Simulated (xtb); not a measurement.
# C3H7SSi (SMILES [CH2]C(=C)S[SiH3]) at GFN1-xTB (ALPB thf, surface grid extreme)

We compute a structure relaxation of C3H7SSi. 

The calculation is run with xtb 6.7.1 later snapshot.

1 further run of the same task is left out (set aside as unsound or not needed).

### 1 The structure to begin with

C3H7SSi has 12 atoms, charge 0, and is taken as a doublet. As SMILES, `[CH2]C(=C)S[SiH3]`. Geometry: optimised at GFN1-xTB. This is one conformer, not always the lowest. The run starts from this shape.

Bond lengths: C1–C2 1.376 Å, C2–C3 1.377 Å, C2–S4 1.781 Å, S4–Si5 2.076 Å, C1–H6 1.081 Å, C1–H7 1.081 Å, C3–H8 1.080 Å, C3–H9 1.078 Å, Si5–H10 1.453 Å, Si5–H11 1.449 Å, Si5–H12 1.453 Å. Some angles: C1–C2–C3 123.0°, C1–C2–S4 122.0°, C3–C2–S4 115.0°, C2–S4–Si5 110.4°, C2–C1–H6 120.6°, C2–C1–H7 122.5°, C2–C3–H8 120.9°, C2–C3–H9 121.5°, S4–Si5–H10 114.8°, S4–Si5–H11 102.1°.

### 2 A structure relaxation at GFN1-xTB (ALPB thf, surface grid extreme)

detailed.inp reads:

```
$gbsa
   gbsagrid=extreme
$end
```

mol.coord reads:

```
$coord
     -1.103089830728      2.127661540977     -1.211295548624  c
     -1.648332509466      0.406876931893      0.661347451835  c
     -3.903645050162      0.392193759905      1.960269600858  c
      0.538930993482     -1.977333827763      1.587294355641  s
      3.764844666308     -1.815081942703     -0.639672293186  si
     -2.464580811737      3.556918100816     -1.737357507197  h
      0.673781849735      2.128700890346     -2.218179422347  h
     -5.360000282627      1.763227857843      1.550217929076  h
     -4.284765014976     -0.978311214719      3.419648395123  h
      5.206837980226      0.510415026261     -0.409125705981  h
      5.254175619648     -3.887091049310      0.355022847033  h
      3.325842390296     -2.228213868069     -3.318170102230  h
$end
```

Command:

```sh
$ xtb mol.coord --gfn 1 -u 1 --alpb thf --opt --input detailed.inp > mol.out 2> xtb.err
```

What it wrote:

```text
* xtb version 6.7.1
[...]
      * Solvation model:               ALPB
        Solvent                        thf
[...]
        Solvent mass                       7.2106E+01 g/mol
[...]
          :  # basis functions                  46          :
[...]
          :  # electrons                        29          :
[...]
          :  Hamiltonian                  GFN1-xTB          :
[...]
          :  net charge                          0          :
          :  unpaired electrons                  1          :
[...]
   *** convergence criteria satisfied after 10 iterations ***
[...]
   *** GEOMETRY OPTIMIZATION CONVERGED AFTER 3 ITERATIONS ***
[...]
   *** convergence criteria satisfied after 3 iterations ***
[...]
         ::                     SUMMARY                     ::
         :::::::::::::::::::::::::::::::::::::::::::::::::::::
         :: total energy             -15.637965819079 Eh    ::
         :: w/o Gsasa/hb/shift       -15.632218536441 Eh    ::
         :: gradient norm              0.000723557608 Eh/a0 ::
         :: HOMO-LUMO gap              3.985441643427 eV    ::
         ::.................................................::
         :: SCC energy               -15.827913650863 Eh    ::
         :: -> electrostatic           0.005808754037 Eh    ::
         :: -> Gsolv                  -0.006394959490 Eh    ::
         ::    -> Gelec               -0.000647676852 Eh    ::
         ::    -> Gsasa               -0.011350433226 Eh    ::
         ::    -> Ghb                 -0.000631136830 Eh    ::
         ::    -> Gshift               0.006234287418 Eh    ::
         :: repulsion energy           0.194944783338 Eh    ::
         :: dispersion energy         -0.004996951555 Eh    ::
         :: halogen bond corr.         0.000000000000 Eh    ::
[...]
        15        1.0000           -0.3668428              -9.9823 (HOMO)
        16                         -0.2203805              -5.9969 (LUMO)
[...]
     #   Z sym  total        # sym  WBO       # sym  WBO       # sym  WBO
 ---------------------------------------------------------------------------
     1   6      3.749 --     2      1.484     6      0.973     7      0.962
                             3      0.252
     2   6      3.962 --     1      1.484     3      1.480     4      0.930
     3   6      3.739 --     2      1.480     9      0.982     8      0.975
                             1      0.252
     4  16      2.447 --     5      1.381     2      0.930
     5  14      4.335 --     4      1.381    12      0.939    10      0.938
                            11      0.937
     6   1      1.000 --     1      0.973
     7   1      1.003 --     1      0.962
     8   1      0.996 --     3      0.975
     9   1      1.007 --     3      0.982
    10   1      0.989 --     5      0.938
[...]
          | TOTAL ENERGY              -15.637965819079 Eh   |
          | GRADIENT NORM               0.000723557608 Eh/α |
          | HOMO-LUMO GAP               3.985441643427 eV   |
           -------------------------------------------------
[...]
```

Standard error:

```text
normal termination of xtb
```

Run time: 0.11 s. Hardware: 1 thread of Arm Neoverse N1, shared host.

The path in brief:

```csv
step,energy from the first frame kept (eV)
0,0.0000
1,-0.0004
2,-0.0005
```

After the run. Bond lengths: C1–C2 1.377 Å, C2–C3 1.378 Å, C2–S4 1.784 Å, S4–Si5 2.075 Å, C1–H6 1.080 Å, C1–H7 1.081 Å, C3–H8 1.080 Å, C3–H9 1.078 Å, Si5–H10 1.455 Å, Si5–H11 1.453 Å, Si5–H12 1.454 Å. Some angles: C1–C2–C3 123.1°, C1–C2–S4 121.9°, C3–C2–S4 115.0°, C2–S4–Si5 110.4°, C2–C1–H6 120.5°, C2–C1–H7 122.5°, C2–C3–H8 120.8°, C2–C3–H9 121.6°, S4–Si5–H10 115.0°, S4–Si5–H11 102.5°.

### 3 Results

At GFN1-xTB (ALPB thf, surface grid extreme):

```
                   quantity          value
    total energy at the end   -15.63797 Eh
              dipole moment         1.71 D
HOMO energy (partly filled)       -9.98 eV
                LUMO energy       -6.00 eV
          dispersion energy  -13.12 kJ/mol
 solvent term in the energy   -16.8 kJ/mol
```

**Reading.** At the final geometry: Bond lengths: C1–C2 1.377 Å, C2–C3 1.378 Å, C2–S4 1.784 Å, S4–Si5 2.075 Å, C1–H6 1.080 Å, C1–H7 1.081 Å, C3–H8 1.080 Å, C3–H9 1.078 Å, Si5–H10 1.455 Å, Si5–H11 1.453 Å, Si5–H12 1.454 Å. Some angles: C1–C2–C3 123.1°, C1–C2–S4 121.9°, C3–C2–S4 115.0°, C2–S4–Si5 110.4°, C2–C1–H6 120.5°, C2–C1–H7 122.5°, C2–C3–H8 120.8°, C2–C3–H9 121.6°, S4–Si5–H10 115.0°, S4–Si5–H11 102.5°. The optimisation took 3 steps and changed the energy by -0.001 eV.
